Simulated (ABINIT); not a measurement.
Crystal: DyO.

```
CELL_PARAMETERS angstrom
3.07868 0.00000 0.00000
-1.53934 2.66621 0.00000
0.00000 0.00000 3.00464
ATOMIC_POSITIONS crystal
Dy 0.00000 0.00000 0.00000
O 0.66667 0.33333 0.50000
```

The cell comes from a database or a generator and needn't be the stable form of this composition.

Base run:

| Property | Result |
| --- | --- |
| Program | ABINIT 10.8.3 (patched build) |
| Functional | PBE |
| Potentials or basis | unnamed-code PAW PBE default generated set, frozen core |
| Cutoff | 435 eV |
| k mesh | 7 × 7 × 6 |
| Occupations | gaussian, width 0.05 eV |
| Spin | no spin polarisation |
| Hubbard terms | Dy f U = 3 eV |

Its results: band gap on the k mesh none (metal or under the smearing width); pressure 27.3 GPa.

Problem. The run is repeated on the same cell with these changes: spin from no spin polarisation to collinear spin, ferromagnetic start; hubbard terms from Dy f U = 3 eV to Dy f U = 3 eV, J = 0.5 eV. What comes out?

Solution. Band gap on the k mesh none (metal or under the smearing width); pressure 34.4 GPa; net moment 4.32 μB per cell; site moments Dy +4.34; O -0.02 μB.

Several settings changed at once, so the effect can't be laid on one alone.

Caveats: the atomic spheres overlap; U without spin polarisation on a metal has little footing (some runs); the magnetic or orbital state may not be the lowest (some runs); the pressure on the cell as given is tens of GPa (some runs); spin-orbit coupling is left out, which moves the levels of the heavy elements (some runs).

Timing: of two timed runs behind this (PBE+U single point; inputs of 2 atoms), the shorter took 60 s of wall time and the longer 3.8 min, on one thread of Arm Neoverse V2. Launch command: `abinit run.abi > log 2>&1`. The hosts were shared with other jobs.
